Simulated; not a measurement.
# PdWSe4: what a guessed cell relaxes into, part 4 of 4

Where does this trial cell of PdWSe4 go when cell and atoms are let free?

DFT PBE, scalar-relativistic, plane waves, PAW. The steps go on from the part before.

### Step 6. Relaxation on the finer mesh

The end of the coarse run is made exact in the group found at a tolerance of 0.06 Å and reduced to its primitive cell.

The input, input.yaml:

```yaml
crystal:
  lattice:
    - [0.0, 5.5558215959, 5.5558215959]
    - [5.5558215959, 0.0, 5.5558215959]
    - [5.5558215959, 5.5558215959, 0.0]
  atoms:
    - { symbol: Pd, position: [0.75, 0.75, 0.75], spin: 0.6 }
    - { symbol: W, position: [0.5, 0.5, 0.5] }
    - { symbol: Se, position: [0.6207156333, 0.1378531001, 0.6207156333], spin: 0.22 }
    - { symbol: Se, position: [0.6207156333, 0.6207156333, 0.6207156333], spin: 0.22 }
    - { symbol: Se, position: [0.1378531001, 0.6207156333, 0.6207156333], spin: 0.22 }
    - { symbol: Se, position: [0.6207156333, 0.6207156333, 0.1378531001], spin: 0.22 }
basis:
  ecutwfc: 420
kpoints:
  mp_grid: { grid: [6, 6, 6] }
hamiltonian:
  xc: pbe
scf:
  occupations: { method: gaussian, width: 0.1 }
output:
  forces: true
  stress: true
  eigenvalues: true
  populations: true
  write_density: true
  write_potential: true
  elf: true
  volumetric_format: npy
magnetization:
  spin_polarized: true
relax:
  adjacent_minimum: "off"
  f_tol: 0.01
  max_steps: 80
  cell: { stress_tol: 0.05 }
```

Run with:

```bash
$ dft run input.yaml --threads 1 --pin off --max-ram 2560MiB --backend cpu --events-out ev --progress --plain --runs-dir out
```

What it wrote:

```text
Warning: RAYON_NUM_THREADS=1 ignored (pool sized by the plan → 1); use --threads N
Engine: dft, x86_64-unknown-linux-gnu
Pseudopotentials: kind: paw
Pseudopotential: Pd, paw, valence charge 18, recommended cutoff 420 eV (normal), Pd.paw
Pseudopotential: W, paw, valence charge 14, recommended cutoff 420 eV (normal), W.paw
Pseudopotential: Se, paw, valence charge 16, recommended cutoff 420 eV (normal), Se.paw
Functional definition: PBE
  parameter kappa = 0.804
  parameter beta = 0.06672455060314922
  exchange = pbe_x(kappa = kappa, mu = beta*pi^2/3)
  correlation = pbe_c(beta = beta)
Crystal: 6 atoms, lattice volume = 342.985 Å³
Basis set: ecut = 420 eV, 6735 PW (Γ), exchange–correlation on 108×108×108 points (8 copies of the dense FFT grid, shifted against one another)
Bands: 59, of which v1, the nominal top of the filled ones, is band 48 counted from 1 (47 counted from 0)
Symmetry: 24 space group operations
Space group: F-43m (ITA 216), of the structure as read, at distance tolerance 7.0e-5 Å
Magnetic group: BNS 216.74 (UNI 1576), of the structure as read, at distance tolerance 7.0e-5 Å
k-points: 16 of 216 (time reversal used)
Non-local potential: Pd, projectors of the file, l = 0: 2, l = 1: 2, l = 2: 2, l = 3: 1
Non-local potential: W, projectors of the file, l = 0: 3, l = 1: 2, l = 2: 2, l = 3: 1
Non-local potential: Se, projectors of the file, l = 0: 2, l = 1: 2, l = 2: 3, l = 3: 1
PAW form: soft (Blöchl's): semilocal exchange-correlation on the pseudo side does not see the compensation charge
PAW one-centre angular grid: Pd, 590 points (default); XC on 64 Gauss nodes
PAW one-centre angular grid: W, 590 points (default); XC on 64 Gauss nodes
PAW one-centre angular grid: Se, 590 points (default); XC on 64 Gauss nodes
Initial density: superposition of atomic densities (chi_scale 0.1, normalization cell)
Starting moments: Σ|m| = 1.48 μB on 5 of 6 sites
Initial wavefunctions: pseudopotential atomic-orbital guess
Functional: x = pbe(κ = 0.804, μ = 0.2195149727645171), c = pbe(β = 0.06672455060314922)
SCF iter   1: F=—  HF=-39235.316613 eV  |F-HF|=—  |Δ(HF+E_count)|=         —  Δρ=4.96e-2 (↑4.61e-2 ↓4.96e-2)  dr2=7.91e1  dr2_m=2.34e-2  M=1.103 μB ∫|m|=1.211 μB  β_m=0.30  ethr=3.10e-3  ⟨swp⟩=6.8  Hψ=7006  notcnv=0  defer=1
Mixer restart at iter 1: flushing history
preconditioner: auto → none  [metal: Δε(μ)=0.012 eV  Ē_g=7.872 eV  σ=0.100 eV  W_gap=0.07  n_scr=58 (ndim 8)  ℏωp=12.7 eV  f_vac=0.502  D(μ)=9.43/eV (n_scr^D=58)  sad-step TF]
SCF iter   2: F=—  HF=-39232.928309 eV  |F-HF|=—  |Δ(HF+E_count)|=    2.39e0  Δρ=2.29e-2 (↑1.50e-2 ↓2.29e-2)  dr2=5.00e0  dr2_m=1.10e-1  M=1.420 μB ∫|m|=1.473 μB  β_m=0.27  ethr=3.10e-3  ⟨swp⟩=3.3  Hψ=4496  notcnv=0  defer=134
SCF iter   3: F=—  HF=-39232.608397 eV  |F-HF|=—  |Δ(HF+E_count)|=   3.20e-1  Δρ=1.12e-2 (↑7.84e-3 ↓1.12e-2)  dr2=1.18e0  dr2_m=3.52e-2  M=1.593 μB ∫|m|=1.655 μB  β_m=0.40  ethr=3.10e-3  ⟨swp⟩=2.0  Hψ=2776  notcnv=0  defer=134
SCF iter   4: F=—  HF=-39232.963527 eV  |F-HF|=—  |Δ(HF+E_count)|=   3.55e-1  Δρ=4.63e-3 (↑2.76e-3 ↓4.63e-3)  dr2=3.32e-1  dr2_m=9.99e-3  M=1.828 μB ∫|m|=1.930 μB  β_m=0.39  ethr=1.23e-3  ⟨swp⟩=3.0  Hψ=3754  notcnv=0  defer=134
SCF iter   5: F=—  HF=-39232.982522 eV  |F-HF|=—  |Δ(HF+E_count)|=   1.90e-2  Δρ=2.80e-3 (↑2.11e-3 ↓2.80e-3)  dr2=8.67e-2  dr2_m=7.23e-3  M=1.911 μB ∫|m|=2.037 μB  β_m=0.34  ethr=3.46e-4  ⟨swp⟩=2.0  Hψ=2121  notcnv=0  defer=134
SCF iter   6: F=—  HF=-39233.039497 eV  |F-HF|=—  |Δ(HF+E_count)|=         —  Δρ=1.39e-3 (↑1.39e-3 ↓1.31e-3)  dr2=2.49e-3  dr2_m=5.23e-3  M=1.997 μB ∫|m|=2.195 μB  β_m=0.34  ethr=9.03e-5  ⟨swp⟩=2.0  Hψ=2668  notcnv=0  defer=134
Mixer restart at iter 6: flushing history
SCF iter   7: F=—  HF=-39233.039982 eV  |F-HF|=—  |Δ(HF+E_count)|=   4.85e-4  Δρ=1.17e-3 (↑1.17e-3 ↓7.48e-4)  dr2=2.34e-3  dr2_m=2.65e-3  M=1.998 μB ∫|m|=2.216 μB  β_m=0.50  ethr=2.59e-6  ⟨swp⟩=2.0  Hψ=2623  notcnv=0  defer=134
SCF iter   8: F=—  HF=-39233.041681 eV  |F-HF|=—  |Δ(HF+E_count)|=   1.70e-3  Δρ=9.47e-4 (↑4.33e-4 ↓9.47e-4)  dr2=7.19e-3  dr2_m=1.20e-3  M=1.998 μB ∫|m|=2.239 μB  β_m=0.47  ethr=2.44e-6  ⟨swp⟩=2.0  Hψ=3401  notcnv=0  defer=134
SCF iter   9: F=—  HF=-39233.041385 eV  |F-HF|=—  |Δ(HF+E_count)|=   2.96e-4  Δρ=2.58e-4 (↑2.58e-4 ↓1.79e-4)  dr2=3.42e-4  dr2_m=1.13e-4  M=1.999 μB ∫|m|=2.269 μB  β_m=0.44  ethr=2.44e-6  ⟨swp⟩=2.0  Hψ=2556  notcnv=0  defer=134
SCF iter  10: F=—  HF=-39233.041416 eV  |F-HF|=—  |Δ(HF+E_count)|=   3.06e-5  Δρ=1.48e-4 (↑9.47e-5 ↓1.48e-4)  dr2=6.34e-5  dr2_m=4.18e-5  M=1.999 μB ∫|m|=2.279 μB  β_m=0.49  ethr=3.56e-7  ⟨swp⟩=2.0  Hψ=2576  notcnv=0  defer=134
SCF iter  11: F=—  HF=-39233.041442 eV  |F-HF|=—  |Δ(HF+E_count)|=   2.66e-5  Δρ=5.86e-5 (↑4.13e-5 ↓5.86e-5)  dr2=3.75e-6  dr2_m=7.61e-6  M=1.999 μB ∫|m|=2.288 μB  β_m=0.63  ethr=6.60e-8  ⟨swp⟩=2.0  Hψ=2513  notcnv=0  defer=134
SCF iter  12: F=—  HF=-39233.041455 eV  |F-HF|=—  |Δ(HF+E_count)|=   1.27e-5  Δρ=1.58e-5 (↑1.13e-5 ↓1.58e-5)  dr2=9.93e-7  dr2_m=5.18e-7  M=1.999 μB ∫|m|=2.293 μB  β_m=0.65  ethr=3.91e-9  ⟨swp⟩=2.5  Hψ=3429  notcnv=0  defer=134
SCF iter  13: F=—  HF=-39233.041456 eV  |F-HF|=—  |Δ(HF+E_count)|=   8.44e-7  Δρ=2.40e-6 (↑2.40e-6 ↓2.35e-6)  dr2=7.77e-9  dr2_m=1.56e-8  M=1.999 μB ∫|m|=2.294 μB  β_m=0.74  ethr=1.03e-9  ⟨swp⟩=2.5  Hψ=3211  notcnv=0  defer=134
SCF iter  14: F=—  HF=-39233.041456 eV  |F-HF|=—  |Δ(HF+E_count)|=   3.13e-8  Δρ=7.63e-7 (↑7.62e-7 ↓7.63e-7)  dr2=2.93e-9  dr2_m=1.44e-9  M=1.999 μB ∫|m|=2.294 μB  β_m=0.77  ethr=8.09e-12  ⟨swp⟩=2.7  Hψ=3465  notcnv=0  defer=134
SCF iter  15: F=-39233.041456 eV  HF=-39233.041456 eV  |F-HF|=4.80e-10  |Δ(HF+E_count)|=   3.30e-9  Δρ=2.38e-7 (↑2.38e-7 ↓2.38e-7)  dr2=7.09e-10  dr2_m=1.23e-10  M=1.999 μB ∫|m|=2.294 μB  ethr=3.06e-12  ⟨swp⟩=14.4  Hψ=11998  notcnv=0
SCF 1 converged in 15 iterations: F = -39233.041456 eV  dr2 = 7.09e-10
relax step   1: F+E_penalty+E_count = -39233.04145586 eV  Δ(F+E_penalty+E_count) = +0.000e0 eV  max|allowed force component| = 1.762e-2 eV/Å  Δτ_max = 0.0000 Å  P = -0.176 GPa  Ω = 342.985 Å³  (15 SCF iters, dr2 threshold 1.00e-7 eV, accepted)
[... 17 lines left out ...]
relax step   2: F+E_penalty+E_count = -39233.04340570 eV  Δ(F+E_penalty+E_count) = -1.950e-3 eV  max|allowed force component| = 1.137e-2 eV/Å  Δτ_max = 0.0032 Å  P = -0.024 GPa  Ω = 340.622 Å³  energy of the carried Pulay correction = +1.333e-4 eV  (8 SCF iters, dr2 threshold 7.77e-8 eV, accepted)
[... 11 lines left out ...]
relax step   3: F+E_penalty+E_count = -39233.04352757 eV  Δ(F+E_penalty+E_count) = -1.219e-4 eV  max|allowed force component| = 5.950e-3 eV/Å  Δτ_max = 0.0018 Å  P = -0.008 GPa  Ω = 340.059 Å³  energy of the carried Pulay correction = +1.652e-4 eV  (7 SCF iters, dr2 threshold 8.08e-9 eV, accepted)
[... 14 lines left out ...]
relax step   4: F+E_penalty+E_count = -39233.04335570 eV  Δ(F+E_penalty+E_count) = +1.719e-4 eV  max|allowed force component| = 5.933e-3 eV/Å  Δτ_max = 0.0000 Å  P = -0.007 GPa  Ω = 340.059 Å³  stress off target by 7.17e-3 GPa  SCF on the basis re-selected at this cell (its energy is not comparable with the rows above)  (9 SCF iters)
basis re-selected at this cell: Δ(F+E_penalty+E_count) = +1.719e-4 eV, ΔP = +0.000 GPa vs the last step (what re-selecting the basis moved, of the pressure what is left beyond the Pulay correction that the steps carried, after the strain that the cell walked since its last selection, with what the two solves' SCF thresholds leave and, on support functions, any second-order correction that the steps lacked; it is no measure of the basis error at this ecutwfc). This SCF's stress stands 7.17e-3 GPa from its target on what of the cell is left free (relax.cell.stress_tol is 5.00e-2 GPa) and its largest allowed force component is 5.93e-3 eV/Å (relax.f_tol is 1.00e-2 eV/Å): within both
WARN: The output density's exchange-correlation potential varies sharply where the density is thin. Do not read a vacuum level from v_tot or v_xc, or from such a field of the output density. On a cell that repeats whose density bears no net charge and no dipole along the vacuum's axis use v_es (v_loc + v_h of the components); under efield.dipole_correction with no amplitude use v_es + v_field, which holds any external_charges[].barrier, or the levels of the report's work_function block, which leave it out; under a non-zero efield.amplitude the vacuum is tilted and has no level; on a cell that repeats and bears such a dipole with no correction it is tilted too, and efield.dipole_correction with no amplitude gives each side of its ramp a level where efield: is served; in a cell that repeats whose density bears a net charge (total_charge, or a fill off its count) it is curved and has none; of a slab under crystal.periodic whose density bears no net charge use v_es, which has a level on each side, short of where the two are joined; of another it falls or rises all the way out and has none; of a slab beside external_charges read slab_vacuum_level instead, which it has where they leave it neutral. The grid or the basis barely resolves most such structure, and the values can differ between equally converged runs; as a rule a tighter scf.convergence.dr2_threshold does not remove it. Where the density itself ripples (under the LDA too) a higher basis.ecutwfc lessens it. The files hold the spikes' plane waves up to the density's cutoff. Files: v_tot_of_output_density and the like, and their columns of v_z.tsv (output.write_potential); v_xc_of_output_density and the like, and their columns of v_comp_z.tsv (output.write_potential_components). Measured: with its Gaussian average of σ = 0.25 Å subtracted twice, the exchange-correlation potential is over 0.1 eV at 3445 of the grid points where the equally averaged density (valence and model cores) is under 1e-3 e/Å³, and 2.83 eV at the most among them, at an averaged density of 3.4e-5 e/Å³. The input density's (outcome.potential() and, of a run that writes arrays, v_tot and v_xc) is over 0.1 eV, so measured, at 3445 points of its own thin density, 2.83 eV at the most. See output.write_potential in the manual, Limitations
SCF converged after 9 iterations
Magnetization: 1.9988 μB (48.9994 up, 47.0006 down)
Absolute magnetization: 2.2357 μB (∫|ρ↑−ρ↓|, with the PAW one-centre terms)
Spin contamination: 0.0135 ħ² per cell (⟨S²⟩ above its minimum at these occupations)
Per-site moments (μB) at R_I (Å): [(0.5537855025973598, 1.0213856657044569), (-0.051589573061113385, 0.9576922071167875), (0.19787699485561347, 0.9576922071167875), (0.19787699485561303, 0.9576922071167875), (0.1978769948556132, 0.9576922071167875), (0.19787699485561333, 0.9576922071167875)]
Free energy (F): -39233.043356 eV
Harris-Foulkes:  -39233.043356 eV  (|F-HF|=1.46e-11)
Internal energy: -39233.008495 eV  (E = F + TS)
E sigma→0 (E₀):  -39233.025925 eV
Entropy (-TS):   -0.034861 eV (-5.810 meV/atom)
Fermi energy:    0.561872 eV
--- Per-component energies (eV) ---
  E_band       = -2855.632388
  E_kinetic    = 1429.973188
  E_local      = -23906.610335  (includes V_loc(G=0)·N_el)
  E_nonlocal   = -2160.974484
  E_hartree    = 11098.311624
  E_xc         = -845.001503
  E_vxc        = -832.767013  (∫ρ·V_xc dr)
  E_paw        = -19960.251541  (= ΣΔE_a)
  E_vpaw       = 418.125243  (= ΣTr[D̂ρ^β])
  E_aug_tail   = -0.002195  (compensation charges beyond the density's cutoff)
  E_ewald      = -4888.453248
  E_smearing   = -0.034861  (= −TS)
  E_closure    = 0.000000  (closes the sum)
  Σ components = -39233.043356   (vs F -39233.043356, Δ=0.00e0)
--- Forces (eV/Å), atoms counted from 1 ---
  atom   1  Pd    -0.00000000    -0.00000000    -0.00000000
  atom   2  W     -0.00000000    -0.00000000    -0.00000000
  atom   3  Se     0.00593253    -0.00593253     0.00593253
  atom   4  Se    -0.00593253    -0.00593253    -0.00593253
  atom   5  Se    -0.00593253     0.00593253     0.00593253
  atom   6  Se     0.00593253     0.00593253    -0.00593253
  max |Σ_I F_I| component: 1.02e-16 eV/Å
--- Stress (GPa, compression-positive) ---
       -0.007168      -0.000000      -0.000000
       -0.000000      -0.007168      -0.000000
       -0.000000      -0.000000      -0.007168
  P = ⅓ Tr σ = -0.0072 GPa (-0.072 kbar)
--- Band table (eV; the first three rows and the last of 32) ---
  k-point 0 ↑: bands = ["-83.7261", "-73.6199", "-49.4915", "-49.4915", "-49.4915", "-46.6712", "-46.6712", "-46.6712", "-46.6670", "-46.6516", "-46.6516", "-46.6516", "-46.6516", "-46.6516", "-46.6515", "-46.6515", "-46.6515", "-46.6479", "-46.6479", "-46.6479", "-46.6479", "-46.6479", "-46.6472", "-46.6472", "-46.6472", "-37.8964", "-37.8964", "-37.8964", "-12.3333", "-11.7223", "-11.7223", "-11.7223", "-4.5658", "-3.5825", "-3.5825", "-3.5825", "-2.8737", "-2.8737", "-1.7955", "-1.7955", "-1.7955", "-1.3883", "-1.3883", "-0.8219", "-0.8219", "-0.8219", "-0.0360", "-0.0360", "-0.0360", "2.5025", "2.5025", "4.0684", "4.0684", "4.0684", "4.0872", "5.1191", "6.8822", "6.8822", "6.8822"]
[... 3 lines left out ...]
--- Relaxed structure (3 steps of the walk, 3 accepted, 1 SCFs on fresh bases) ---
  F+E_penalty+E_count = -39233.04335570 eV   max|allowed force component| = 5.933e-3 eV/Å   (the final SCF, on the basis selected at the relaxed cell)
  cell:  # Å, volume = 340.0595 Å³
    - [2.3693479952964492e-33, 5.539981297554316, 5.539981297554316]
    - [5.539981297554316, 1.452181029375243e-33, 5.539981297554316]
    - [5.539981297554316, 5.539981297554316, 8.152595252632945e-34]
  atoms:
    - { symbol: Pd, position: [0.7499999999999999, 0.7499999999999999, 0.7499999999999999] }
    - { symbol: W, position: [0.49999999999999994, 0.49999999999999994, 0.49999999999999994] }
    - { symbol: Se, position: [0.6209770747615356, 0.13706877571539278, 0.6209770747615355] }
    - { symbol: Se, position: [0.6209770747615356, 0.6209770747615356, 0.6209770747615356] }
    - { symbol: Se, position: [0.13706877571539278, 0.6209770747615356, 0.6209770747615355] }
    - { symbol: Se, position: [0.6209770747615356, 0.6209770747615356, 0.13706877571539278] }
--- Löwdin populations: 6 sites ---
  site symbol       q [e]    m [muB]
     0     Pd     17.1611     0.5042
     1      W     13.3095    -0.1320
     2     Se     16.2932     0.4077
     3     Se     16.2932     0.4077
     4     Se     16.2932     0.4077
     5     Se     16.2932     0.4077
  spilling = 0.003714 (of n_electrons = 96.000000)
```

Run time: 8 min. Hardware: 1 thread of Intel Xeon at 2.50GHz (Skylake/Cascade Lake), shared host; peak memory 0.92 GiB.

Relaxation path:

```csv
step,energy from step 1 (eV/cell),largest force component (eV/Å),pressure (GPa),volume (Å³)
1,0.0000,0.0176,-0.18,342.98
2,-0.0019,0.0114,-0.02,340.62
3,-0.0021,0.0060,-0.01,340.06
4,-0.0019,0.0059,-0.01,340.06
```

Step 1 is the start. Step 4 repeats the geometry before it on a plane-wave basis chosen anew for that cell, so its energy need not be comparable with the rows above.

Lengths and angles in the start's conventional setting:

|  | before | after | change |
| --- | --- | --- | --- |
| a (Å) | 11.112 | 11.080 | -0.3 % |
| b (Å) | 11.112 | 11.080 | -0.3 % |
| c (Å) | 11.112 | 11.080 | -0.3 % |
| volume (Å³/atom) | 57.16 | 56.68 | -0.9 % |
| shortest distance (Å) | 2.323 | 2.322 | -0.1 % |
| space group (0.01 Å) | F-43m | F-43m | same |

Forces and stress were held to the start's 24 operations: a distortion of lower symmetry was not tested.

By site:

| atom | moment in the atom's sphere (μB) | Löwdin electrons |
| --- | --- | --- |
| Pd1 | 0.55 | 17.16 |
| W2 | -0.05 | 13.31 |
| Se3 | 0.20 | 16.29 |
| Se4 | 0.20 | 16.29 |
| Se5 | 0.20 | 16.29 |
| Se6 | 0.20 | 16.29 |

The Löwdin counts miss 0.36 of the 96 electrons, which the atomic orbitals do not span, so they are no charges.

The maps below are laid out on this run's own conventional cell (a, b, c = 11.080, 11.080, 11.080 Å).

Density in a lattice plane of the grid's cell (edges 11.08 and 11.08 Å, at 0.121 of the third edge), which holds Se.

Values in e/Å³, 12 rows by 12 columns:
```
0.00 0.00 0.00 0.00 0.01 0.04 0.24 3.70 2.40 0.10 0.01 0.00
0.00 0.00 0.00 0.00 0.00 0.01 0.14 2.39 1.72 0.14 0.03 0.01
0.02 0.00 0.00 0.00 0.00 0.00 0.02 0.10 0.14 0.13 0.14 0.10
0.14 0.01 0.00 0.00 0.00 0.00 0.00 0.01 0.03 0.14 1.72 2.40
0.24 0.04 0.01 0.00 0.00 0.00 0.00 0.00 0.01 0.10 2.39 3.70
0.22 0.24 0.14 0.02 0.00 0.00 0.00 0.00 0.00 0.02 0.14 0.24
0.24 3.70 2.40 0.10 0.01 0.00 0.00 0.00 0.00 0.00 0.01 0.04
0.14 2.39 1.72 0.14 0.03 0.01 0.00 0.00 0.00 0.00 0.00 0.01
0.02 0.10 0.14 0.13 0.14 0.10 0.02 0.00 0.00 0.00 0.00 0.00
0.00 0.01 0.03 0.14 1.72 2.40 0.14 0.01 0.00 0.00 0.00 0.00
0.00 0.00 0.01 0.10 2.39 3.70 0.24 0.04 0.01 0.00 0.00 0.00
0.00 0.00 0.00 0.02 0.14 0.24 0.22 0.24 0.14 0.02 0.00 0.00
```
Columns run along the first of these edges and rows up along the second, over one cell in 12 and 12 even steps from the bottom left corner. Atoms in the plane (fractional): Se at (0.38, 0.12), Se at (0.88, 0.62), Se at (0.12, 0.38), Se at (0.62, 0.88).

ELF in the same plane.

Ten even steps from ' ' (0.00) to '@' (0.80):
```
              ..----::::==%%@@@@@@@@**..        
                    ..--%%@@**::%%@@##::        
                    ..==%%@@##==%%@@++..        
                      ::##@@@@@@@@++::..........
--                      --**##**==::..::==**##**
##::                      ..........::++@@@@@@@@
%%==..                            ..++@@%%==##@@
%%--..                            ::##@@%%::**@@
==::::----..                      ..**@@@@@@@@%%
::==##%%%%**--                      --**%%%%##==
==%%@@@@@@@@**..                      ..----::::
%%@@**::%%@@##::                            ..--
%%@@##==%%@@++..                            ..==
##@@@@@@@@++::..........                      ::
--**##**==::..::==**##**--                      
  ..........::++@@@@@@@@##::                    
          ..++@@%%==##@@%%==..                  
          ::##@@%%::**@@%%--..                  
          ..**@@@@@@@@%%==::::----..            
            --**%%%%##==::==##%%%%**--          
```
Columns run along the first of these edges and rows up along the second, over one cell in 24 and 20 even steps from the bottom left corner. Atoms in the plane (fractional): Se at (0.38, 0.12), Se at (0.88, 0.62), Se at (0.12, 0.38), Se at (0.62, 0.88).

Both are smooth fields of the valence electrons: close to the nuclei they are not physical.

Spin density (up less down) in a lattice plane of the grid's cell (edges 11.08 and 11.08 Å, at 0.121 of the third edge), which holds Se.

Ten even steps from ' ' (-0.04 e/Å³) to '@' (0.06 e/Å³):
```
======================--==++**@@@@**============
========================++##**  @@%%============
========================++@@@@::##**============
==========================**%%%%++==============
============================++==============++==
========================================++%%%%**
++====================================**##::@@@@
++====================================%%@@  **##
==--==================================**@@@@**++
--====++++==============================++++====
==++**@@@@**==================================--
++##**  @@%%====================================
++@@@@::##**====================================
==**%%%%++======================================
====++==============++==========================
================++%%%%**========================
==============**##::@@@@++======================
==============%%@@  **##++======================
==============**@@@@**++==--====================
================++++====--====++++==============
```
Columns run along the first of these edges and rows up along the second, over one cell in 24 and 20 even steps from the bottom left corner. Atoms in the plane (fractional): Se at (0.38, 0.12), Se at (0.88, 0.62), Se at (0.12, 0.38), Se at (0.62, 0.88).

The highest ELF values outside the cores: 0.81 beside Se, off the lines to its neighbours, 0.9 Å from Se.

### Step 7. Summary of results

The summary covers parts 1 to 4. Changes of volume or cell count from the first structure of part 1.

| quantity | value |
| --- | --- |
| symmetry at the end (tolerance 0.05 Å) | space group F-43m (No. 216) |
| conventional cell | a = 11.080 Å, b = 11.080 Å, c = 11.080 Å, α = 90.00°, β = 90.00°, γ = 90.00° |
| volume | 56.68 Å³/atom |
| energy over the elements | +0.16 eV/atom |
| gap on the mesh | none (metal) |
| total moment | 2.00 μB/cell |

The space group F-43m (No. 216) is kept, and the volume per atom grows by 91.3 % from the first guess. With a positive formation energy it can't be a ground state. No finished test with a distortion of lower symmetry is shown, so the end may be a saddle point. Spin-orbit coupling is left out for W. Other magnetic orders were not searched.
